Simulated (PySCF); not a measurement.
# C4H5B: core binding energies at several levels of theory, part 3 of 4

PySCF 2.14.0. Atoms count from 0. Earlier steps stand in the parts before.

## Step 6: Core-electron binding energies: HF, X2C

What the job is given:

```
{"job": {"kind": "xps", "xc": "HF"}, "charge": 0, "multiplicity": 1}
B      2.713947     0.269357    -0.230461
C      1.213519     0.270579    -0.201065
C     -0.014030     0.267517    -0.166213
C     -1.431581     0.289484    -0.145608
C     -2.174333    -0.653148     0.458834
H      3.309965     1.156225    -0.794383
H      3.332115    -0.617657     0.310050
H     -1.926512     1.125509    -0.654641
H     -1.708239    -1.497346     0.973142
H     -3.265877    -0.598075     0.450725
```

With the program's defaults for keys left out, this is: delta-SCF UKS HF, pcX-2 on the ionised atom, pcseg-1 elsewhere, spin-free X2C.

The log of the run:

```text
ground state, core basis on atom 0 (B), 126 functions
  cycle   1  E = -178.93583486  |g| = 4.15e-01
  cycle   2  E = -178.99819663  |g| = 1.89e-01
  cycle   3  E = -179.00686561  |g| = 9.64e-02
  cycle   4  E = -179.00976601  |g| = 2.00e-02
  cycle   5  E = -179.00990576  |g| = 5.00e-03
  cycle   6  E = -179.00992825  |g| = 2.52e-03
  cycle   7  E = -179.00993639  |g| = 1.17e-03
  cycle   8  E = -179.00993865  |g| = 6.24e-04
  cycle   9  E = -179.00993943  |g| = 2.37e-04
  E(ground) = -179.00993943 Eh
hole in B 1s of atom 0
  cycle   1  E = -171.39026777  |g| = 1.14e+00
  cycle   2  E = -171.43504544  |g| = 8.14e-01
  cycle   3  E = -171.75924979  |g| = 2.66e-01
  cycle   4  E = -171.80279660  |g| = 6.62e-02
  cycle   5  E = -171.80684152  |g| = 3.03e-02
  cycle   6  E = -171.80914482  |g| = 2.41e-02
  cycle   7  E = -171.81146146  |g| = 2.44e-02
  cycle   8  E = -171.81128873  |g| = 2.42e-02
  cycle   9  E = -171.80389116  |g| = 2.39e-02
  cycle  10  E = -171.80320530  |g| = 2.15e-02
  cycle  11  E = -171.80343866  |g| = 1.18e-02
  cycle  12  E = -171.80375691  |g| = 6.80e-03
  cycle  13  E = -171.80384901  |g| = 3.58e-03
  cycle  14  E = -171.80388110  |g| = 3.13e-03
  cycle  15  E = -171.80394627  |g| = 2.56e-03
  cycle  16  E = -171.80401514  |g| = 3.05e-03
  cycle  17  E = -171.80404060  |g| = 2.00e-03
  cycle  18  E = -171.80404947  |g| = 6.54e-04
  cycle  19  E = -171.80405033  |g| = 2.91e-04
  E(ion) = -171.80405033 Eh   <S^2> = 0.8552   hole on atom = 1.000   binding energy = 196.082 eV
ground state, core basis on atom 1 (C), 126 functions
  cycle   1  E = -179.02223478  |g| = 3.00e-02
  cycle   2  E = -179.02234720  |g| = 4.46e-03
  cycle   3  E = -179.02235342  |g| = 2.58e-03
  cycle   4  E = -179.02235509  |g| = 5.80e-04
  cycle   5  E = -179.02235524  |g| = 2.94e-04
  E(ground) = -179.02235524 Eh
hole in C 1s of atom 1
  cycle   1  E = -167.79978250  |g| = 1.49e+00
  cycle   2  E = -168.03671135  |g| = 9.70e-01
  cycle   3  E = -168.35767184  |g| = 1.97e-01
  cycle   4  E = -168.37459454  |g| = 5.73e-02
  cycle   5  E = -168.37693581  |g| = 2.59e-02
  cycle   6  E = -168.37845221  |g| = 2.21e-02
  cycle   7  E = -168.38044631  |g| = 1.95e-02
  cycle   8  E = -168.38392902  |g| = 1.47e-02
  cycle   9  E = -168.38602991  |g| = 6.69e-03
  cycle  10  E = -168.38604123  |g| = 6.13e-03
  cycle  11  E = -168.38625639  |g| = 5.01e-03
  cycle  12  E = -168.38660340  |g| = 3.86e-03
  cycle  13  E = -168.38691260  |g| = 2.87e-03
  cycle  14  E = -168.38691563  |g| = 2.12e-03
  cycle  15  E = -168.38696229  |g| = 1.45e-03
  cycle  16  E = -168.38696920  |g| = 6.37e-04
  cycle  17  E = -168.38697195  |g| = 2.34e-04
  E(ion) = -168.38697195 Eh   <S^2> = 1.2552   hole on atom = 1.000   binding energy = 289.404 eV
ground state, core basis on atom 2 (C), 126 functions
  cycle   1  E = -179.02308473  |g| = 2.78e-02
  cycle   2  E = -179.02315763  |g| = 1.08e-02
  cycle   3  E = -179.02317923  |g| = 6.06e-03
  cycle   4  E = -179.02318812  |g| = 3.95e-04
  E(ground) = -179.02318812 Eh
hole in C 1s of atom 2
  cycle   1  E = -167.76445539  |g| = 1.50e+00
  cycle   2  E = -167.95618716  |g| = 1.03e+00
  cycle   3  E = -168.31272717  |g| = 2.26e-01
  cycle   4  E = -168.33490024  |g| = 6.30e-02
  cycle   5  E = -168.33774820  |g| = 2.83e-02
  cycle   6  E = -168.33979513  |g| = 2.65e-02
  cycle   7  E = -168.34257568  |g| = 2.59e-02
  cycle   8  E = -168.34466262  |g| = 2.58e-02
  cycle   9  E = -168.34630554  |g| = 2.58e-02
  cycle  10  E = -168.34652240  |g| = 2.59e-02
  cycle  11  E = -168.34254856  |g| = 2.40e-02
  cycle  12  E = -168.33444981  |g| = 2.23e-02
  cycle  13  E = -168.33093051  |g| = 2.71e-02
  cycle  14  E = -168.33502879  |g| = 2.27e-02
  cycle  15  E = -168.33366301  |g| = 2.69e-02
  cycle  16  E = -168.33316275  |g| = 2.27e-02
  cycle  17  E = -168.32458443  |g| = 4.41e-02
  cycle  18  E = -168.33085621  |g| = 2.22e-02
  cycle  19  E = -168.33029818  |g| = 1.90e-02
  cycle  20  E = -168.33026394  |g| = 1.29e-02
  cycle  21  E = -168.32348149  |g| = 3.19e-02
  cycle  22  E = -168.33209703  |g| = 9.63e-03
  cycle  23  E = -168.33428590  |g| = 1.07e-02
  cycle  24  E = -168.33315497  |g| = 9.78e-03
  cycle  25  E = -168.33063545  |g| = 1.16e-02
  cycle  26  E = -168.32975095  |g| = 1.31e-02
  cycle  27  E = -168.33462129  |g| = 1.25e-02
  cycle  28  E = -168.33371958  |g| = 1.11e-02
  cycle  29  E = -168.33396293  |g| = 1.14e-02
  cycle  30  E = -168.33482087  |g| = 1.27e-02
  cycle  31  E = -168.33469144  |g| = 1.26e-02
  cycle  32  E = -168.33370160  |g| = 1.14e-02
  cycle  33  E = -168.33301323  |g| = 1.09e-02
  cycle  34  E = -168.33360012  |g| = 1.13e-02
  cycle  35  E = -168.33362137  |g| = 1.13e-02
  cycle  36  E = -168.33711053  |g| = 1.75e-02
  cycle  37  E = -168.32980515  |g| = 1.50e-02
  cycle  38  E = -168.33208009  |g| = 1.26e-02
  cycle  39  E = -168.33247350  |g| = 1.27e-02
  cycle  40  E = -168.33240912  |g| = 1.33e-02
  cycle  41  E = -168.33227788  |g| = 1.29e-02
  cycle  42  E = -168.33265881  |g| = 1.28e-02
  cycle  43  E = -168.33249371  |g| = 1.28e-02
  cycle  44  E = -168.33249935  |g| = 1.32e-02
  cycle  45  E = -168.33222455  |g| = 1.34e-02
  cycle  46  E = -168.33193331  |g| = 1.30e-02
  cycle  47  E = -168.33494390  |g| = 1.18e-02
  cycle  48  E = -168.33088854  |g| = 1.09e-02
  cycle  49  E = -168.33533765  |g| = 1.18e-02
  cycle  50  E = -168.32178069  |g| = 3.34e-02
hole again with damping 0.5
  cycle   1  E = -167.76445539  |g| = 1.50e+00
  cycle   2  E = -167.95618716  |g| = 1.03e+00
  cycle   3  E = -168.33142278  |g| = 8.82e-02
  cycle   4  E = -168.33488226  |g| = 4.67e-02
  cycle   5  E = -168.33619400  |g| = 3.48e-02
  cycle   6  E = -168.33815841  |g| = 2.79e-02
  cycle   7  E = -168.34012590  |g| = 2.65e-02
  cycle   8  E = -168.34348593  |g| = 2.59e-02
  cycle   9  E = -168.34504717  |g| = 2.58e-02
  cycle  10  E = -168.34675475  |g| = 2.57e-02
  cycle  11  E = -168.34968063  |g| = 2.55e-02
  cycle  12  E = -168.35378407  |g| = 2.37e-02
  cycle  13  E = -168.35981869  |g| = 1.41e-02
  cycle  14  E = -168.35999404  |g| = 1.31e-02
  cycle  15  E = -168.35791284  |g| = 1.65e-02
  cycle  16  E = -168.36042249  |g| = 3.68e-03
  cycle  17  E = -168.36038057  |g| = 4.33e-03
  cycle  18  E = -168.36032236  |g| = 6.15e-03
  cycle  19  E = -168.36048307  |g| = 1.78e-03
  cycle  20  E = -168.36049315  |g| = 8.41e-04
  cycle  21  E = -168.36049643  |g| = 3.62e-04
  E(ion) = -168.36049643 Eh   <S^2> = 1.6197   hole on atom = 1.000   binding energy = 290.147 eV
ground state, core basis on atom 3 (C), 126 functions
  cycle   1  E = -179.02076568  |g| = 2.79e-02
  cycle   2  E = -179.02085973  |g| = 5.11e-03
  cycle   3  E = -179.02086815  |g| = 2.48e-03
  cycle   4  E = -179.02086980  |g| = 5.52e-04
  cycle   5  E = -179.02087000  |g| = 3.55e-04
  E(ground) = -179.02087000 Eh
hole in C 1s of atom 3
  cycle   1  E = -167.74477846  |g| = 1.50e+00
  cycle   2  E = -168.03707916  |g| = 8.79e-01
  cycle   3  E = -168.29796787  |g| = 1.69e-01
  cycle   4  E = -168.31043000  |g| = 6.55e-02
  cycle   5  E = -168.31296583  |g| = 2.37e-02
  cycle   6  E = -168.31406492  |g| = 1.75e-02
  cycle   7  E = -168.31527718  |g| = 1.41e-02
  cycle   8  E = -168.31658052  |g| = 1.25e-02
  cycle   9  E = -168.31787703  |g| = 1.06e-02
  cycle  10  E = -168.31903458  |g| = 9.72e-03
  cycle  11  E = -168.31973122  |g| = 8.92e-03
  cycle  12  E = -168.32094445  |g| = 7.26e-03
  cycle  13  E = -168.32187388  |g| = 4.27e-03
  cycle  14  E = -168.32184415  |g| = 4.01e-03
  cycle  15  E = -168.32200401  |g| = 2.46e-03
  cycle  16  E = -168.32204875  |g| = 1.72e-03
  cycle  17  E = -168.32204283  |g| = 1.53e-03
  cycle  18  E = -168.32206762  |g| = 3.82e-04
  cycle  19  E = -168.32206794  |g| = 1.88e-04
  E(ion) = -168.32206794 Eh   <S^2> = 1.3284   hole on atom = 1.000   binding energy = 291.129 eV
ground state, core basis on atom 4 (C), 126 functions
  cycle   1  E = -179.01872903  |g| = 2.53e-02
  cycle   2  E = -179.01878829  |g| = 6.94e-03
  cycle   3  E = -179.01879741  |g| = 4.24e-03
  cycle   4  E = -179.01880175  |g| = 6.92e-04
  cycle   5  E = -179.01880192  |g| = 2.92e-04
  E(ground) = -179.01880192 Eh
hole in C 1s of atom 4
  cycle   1  E = -167.74504751  |g| = 1.49e+00
  cycle   2  E = -168.03185508  |g| = 9.22e-01
  cycle   3  E = -168.32511182  |g| = 1.28e-01
  cycle   4  E = -168.33504085  |g| = 4.29e-02
  cycle   5  E = -168.33681813  |g| = 2.72e-02
  cycle   6  E = -168.33824444  |g| = 1.87e-02
  cycle   7  E = -168.33941738  |g| = 1.41e-02
  cycle   8  E = -168.34049603  |g| = 1.22e-02
  cycle   9  E = -168.34179281  |g| = 1.08e-02
  cycle  10  E = -168.34263852  |g| = 1.01e-02
  cycle  11  E = -168.34346622  |g| = 9.58e-03
  cycle  12  E = -168.34498028  |g| = 7.34e-03
  cycle  13  E = -168.34572902  |g| = 4.25e-03
  cycle  14  E = -168.34585026  |g| = 3.20e-03
  cycle  15  E = -168.34594717  |g| = 2.18e-03
  cycle  16  E = -168.34597949  |g| = 1.12e-03
  cycle  17  E = -168.34597806  |g| = 1.01e-03
  cycle  18  E = -168.34598070  |g| = 9.57e-04
  cycle  19  E = -168.34598654  |g| = 4.65e-04
  E(ion) = -168.34598654 Eh   <S^2> = 1.3034   hole on atom = 1.000   binding energy = 290.422 eV
```

Wall time 39 s (1 thread of Arm Neoverse N1, shared host); peak memory 0.46 GiB.

Binding energies by hole, beside the orbital energy of the ground state; the difference holds orbital relaxation and, for a density functional, its self-interaction error:

| hole | stands for | environment | ΔSCF (eV) | −ε (eV) | ⟨S²⟩ |
| --- | --- | --- | --- | --- | --- |
| B1s on B0 | B0 | boron bonded to C, 2 H | 196.08 (doubtful) | 207.3 | 0.855 |
| C1s on C1 | C1 | alkyne carbon | 289.40 (doubtful) | 305.4 | 1.255 |
| C1s on C2 | C2 | alkyne carbon | 290.15 (doubtful) | 306.4 | 1.620 |
| C1s on C3 | C3 | alkene CH | 291.13 (doubtful) | 306.8 | 1.328 |
| C1s on C4 | C4 | terminal =CH2 carbon | 290.42 (doubtful) | 306.8 | 1.303 |

Doubtful: the ion did not converge, its hole moved, or its ⟨S²⟩ is well above 0.75.

## Step 7: Core holes by ΔSCF: SCAN, X2C

Same as in step 6 but for these lines:

```diff
@@ -1,2 +1,2 @@
-{"job": {"kind": "xps", "xc": "HF"}, "charge": 0, "multiplicity": 1}
+{"job": {"kind": "xps", "basis": "pcX-1"}, "charge": 0, "multiplicity": 1}
 B      2.713947     0.269357    -0.230461
```

Method: delta-SCF UKS SCAN, pcX-1 on the ionised atom, pcseg-1 elsewhere, spin-free X2C.

The log of the run:

```text
ground state, core basis on atom 0 (B), 105 functions
  cycle   1  E = -180.06655150  |g| = 3.70e-01
  cycle   2  E = -180.01763364  |g| = 5.33e-01
  cycle   3  E = -180.08522797  |g| = 2.78e-01
  cycle   4  E = -180.10857699  |g| = 3.52e-02
  cycle   5  E = -180.10892469  |g| = 1.87e-02
  cycle   6  E = -180.10901523  |g| = 7.80e-03
  cycle   7  E = -180.10903334  |g| = 2.87e-03
  cycle   8  E = -180.10903570  |g| = 7.71e-04
  cycle   9  E = -180.10903596  |g| = 2.33e-04
  E(ground) = -180.11624028 Eh
hole in B 1s of atom 0
  cycle   1  E = -172.49407401  |g| = 1.15e+00
  cycle   2  E = -170.57189757  |g| = 1.91e+00
  cycle   3  E = -172.31951061  |g| = 8.98e-01
  cycle   4  E = -172.82889183  |g| = 4.05e-01
  cycle   5  E = -172.86877849  |g| = 2.79e-01
  cycle   6  E = -172.92040801  |g| = 7.13e-02
  cycle   7  E = -172.92336814  |g| = 6.41e-02
  cycle   8  E = -172.92638530  |g| = 3.51e-02
  cycle   9  E = -172.92755676  |g| = 2.43e-02
  cycle  10  E = -172.92826467  |g| = 1.70e-02
  cycle  11  E = -172.92864718  |g| = 4.97e-03
  cycle  12  E = -172.92870298  |g| = 3.47e-03
  cycle  13  E = -172.92874662  |g| = 2.37e-03
  cycle  14  E = -172.92876359  |g| = 8.71e-04
  cycle  15  E = -172.92876592  |g| = 3.91e-04
  E(ion) = -172.93617290 Eh   <S^2> = 1.1902   hole on atom = 1.000   binding energy = 195.380 eV
ground state, core basis on atom 1 (C), 105 functions
  cycle   1  E = -180.11291343  |g| = 3.79e-02
  cycle   2  E = -180.11141560  |g| = 8.27e-02
  cycle   3  E = -180.11309632  |g| = 2.02e-02
  cycle   4  E = -180.11322569  |g| = 4.77e-03
  cycle   5  E = -180.11323202  |g| = 1.85e-03
  cycle   6  E = -180.11323339  |g| = 4.75e-04
  E(ground) = -180.11983465 Eh
hole in C 1s of atom 1
  cycle   1  E = -168.87401694  |g| = 1.51e+00
  cycle   2  E = -167.49041896  |g| = 2.07e+00
  cycle   3  E = -169.15576637  |g| = 7.27e-01
  cycle   4  E = -169.36911610  |g| = 3.70e-01
  cycle   5  E = -169.44468391  |g| = 1.41e-01
  cycle   6  E = -169.45533105  |g| = 6.14e-02
  cycle   7  E = -169.45696222  |g| = 2.42e-02
  cycle   8  E = -169.45734094  |g| = 1.28e-02
  cycle   9  E = -169.45753003  |g| = 5.88e-03
  cycle  10  E = -169.45766395  |g| = 2.98e-03
  cycle  11  E = -169.45769061  |g| = 1.59e-03
  cycle  12  E = -169.45769591  |g| = 5.37e-04
  cycle  13  E = -169.45769660  |g| = 2.99e-04
  E(ion) = -169.46364639 Eh   <S^2> = 0.8336   hole on atom = 1.000   binding energy = 289.970 eV
ground state, core basis on atom 2 (C), 105 functions
  cycle   1  E = -180.11159169  |g| = 6.43e-02
  cycle   2  E = -180.10328542  |g| = 1.82e-01
  cycle   3  E = -180.11248938  |g| = 1.65e-02
  cycle   4  E = -180.11258325  |g| = 3.94e-03
  cycle   5  E = -180.11258818  |g| = 7.33e-04
  cycle   6  E = -180.11258750  |g| = 2.75e-04
  E(ground) = -180.11915530 Eh
hole in C 1s of atom 2
  cycle   1  E = -168.84567882  |g| = 1.51e+00
  cycle   2  E = -167.48341862  |g| = 2.10e+00
  cycle   3  E = -169.15312689  |g| = 7.13e-01
  cycle   4  E = -169.28637938  |g| = 4.91e-01
  cycle   5  E = -169.36695286  |g| = 2.96e-01
  cycle   6  E = -169.41999286  |g| = 9.93e-02
  cycle   7  E = -169.42676670  |g| = 2.32e-02
  cycle   8  E = -169.42732216  |g| = 1.05e-02
  cycle   9  E = -169.42755568  |g| = 7.98e-03
  cycle  10  E = -169.42781335  |g| = 6.09e-03
  cycle  11  E = -169.42804991  |g| = 4.44e-03
  cycle  12  E = -169.42817044  |g| = 2.98e-03
  cycle  13  E = -169.42822756  |g| = 1.98e-03
  cycle  14  E = -169.42824043  |g| = 6.87e-04
  cycle  15  E = -169.42824104  |g| = 6.29e-04
  cycle  16  E = -169.42824112  |g| = 2.74e-04
  E(ion) = -169.43401378 Eh   <S^2> = 0.9132   hole on atom = 1.000   binding energy = 290.758 eV
ground state, core basis on atom 3 (C), 105 functions
  cycle   1  E = -180.11230683  |g| = 4.64e-02
  cycle   2  E = -180.11018531  |g| = 9.63e-02
  cycle   3  E = -180.11258561  |g| = 2.74e-02
  cycle   4  E = -180.11280840  |g| = 5.56e-03
  cycle   5  E = -180.11281281  |g| = 3.63e-03
  cycle   6  E = -180.11281634  |g| = 5.67e-04
  cycle   7  E = -180.11281746  |g| = 1.65e-04
  E(ground) = -180.11876060 Eh
hole in C 1s of atom 3
  cycle   1  E = -168.82285993  |g| = 1.51e+00
  cycle   2  E = -166.00616080  |g| = 2.31e+00
  cycle   3  E = -168.17592598  |g| = 1.25e+00
  cycle   4  E = -169.34142125  |g| = 3.19e-01
  cycle   5  E = -169.32960508  |g| = 3.30e-01
  cycle   6  E = -169.38400593  |g| = 1.27e-01
  cycle   7  E = -169.39329504  |g| = 2.83e-02
  cycle   8  E = -169.39381175  |g| = 1.02e-02
  cycle   9  E = -169.39395500  |g| = 5.83e-03
  cycle  10  E = -169.39406264  |g| = 5.32e-03
  cycle  11  E = -169.39415895  |g| = 4.38e-03
  cycle  12  E = -169.39431556  |g| = 2.96e-03
  cycle  13  E = -169.39440093  |g| = 2.66e-03
  cycle  14  E = -169.39441973  |g| = 1.33e-03
  cycle  15  E = -169.39442980  |g| = 5.64e-04
  cycle  16  E = -169.39443095  |g| = 2.63e-04
  E(ion) = -169.39987994 Eh   <S^2> = 0.8850   hole on atom = 1.000   binding energy = 291.676 eV
ground state, core basis on atom 4 (C), 105 functions
  cycle   1  E = -180.11097127  |g| = 5.44e-02
  cycle   2  E = -180.10786534  |g| = 1.17e-01
  cycle   3  E = -180.11168269  |g| = 8.69e-03
  cycle   4  E = -180.11169437  |g| = 7.20e-03
  cycle   5  E = -180.11170654  |g| = 3.98e-03
  cycle   6  E = -180.11171114  |g| = 7.44e-04
  cycle   7  E = -180.11170969  |g| = 1.15e-04
  E(ground) = -180.11740422 Eh
hole in C 1s of atom 4
  cycle   1  E = -168.83194056  |g| = 1.50e+00
  cycle   2  E = -166.92047529  |g| = 2.09e+00
  cycle   3  E = -168.79585528  |g| = 9.04e-01
  cycle   4  E = -169.17979611  |g| = 6.64e-01
  cycle   5  E = -169.40530614  |g| = 1.96e-01
  cycle   6  E = -169.42183839  |g| = 7.14e-02
  cycle   7  E = -169.42430167  |g| = 2.86e-02
  cycle   8  E = -169.42490527  |g| = 7.22e-03
  cycle   9  E = -169.42503365  |g| = 5.63e-03
  cycle  10  E = -169.42513443  |g| = 4.87e-03
  cycle  11  E = -169.42521458  |g| = 3.37e-03
  cycle  12  E = -169.42526746  |g| = 2.05e-03
  cycle  13  E = -169.42527185  |g| = 6.09e-04
  cycle  14  E = -169.42527346  |g| = 3.91e-04
  E(ion) = -169.43068521 Eh   <S^2> = 0.8374   hole on atom = 1.000   binding energy = 290.800 eV
```

Run time: 34 s. Hardware: 1 thread of Arm Neoverse N1, shared host; peak memory 0.46 GiB.

Binding energies by hole, beside the orbital energy of the ground state; the difference holds orbital relaxation and, for a density functional, its self-interaction error:

| hole | stands for | environment | ΔSCF (eV) | −ε (eV) | ⟨S²⟩ |
| --- | --- | --- | --- | --- | --- |
| B1s on B0 | B0 | boron bonded to C, 2 H | 195.38 (doubtful) | 180.3 | 1.190 |
| C1s on C1 | C1 | alkyne carbon | 289.97 | 273.5 | 0.834 |
| C1s on C2 | C2 | alkyne carbon | 290.76 (doubtful) | 274.2 | 0.913 |
| C1s on C3 | C3 | alkene CH | 291.68 (doubtful) | 274.8 | 0.885 |
| C1s on C4 | C4 | terminal =CH2 carbon | 290.80 | 274.6 | 0.837 |

Doubtful: the ion did not converge, its hole moved, or its ⟨S²⟩ is well above 0.75.

(Continued in part 4 of 4.)
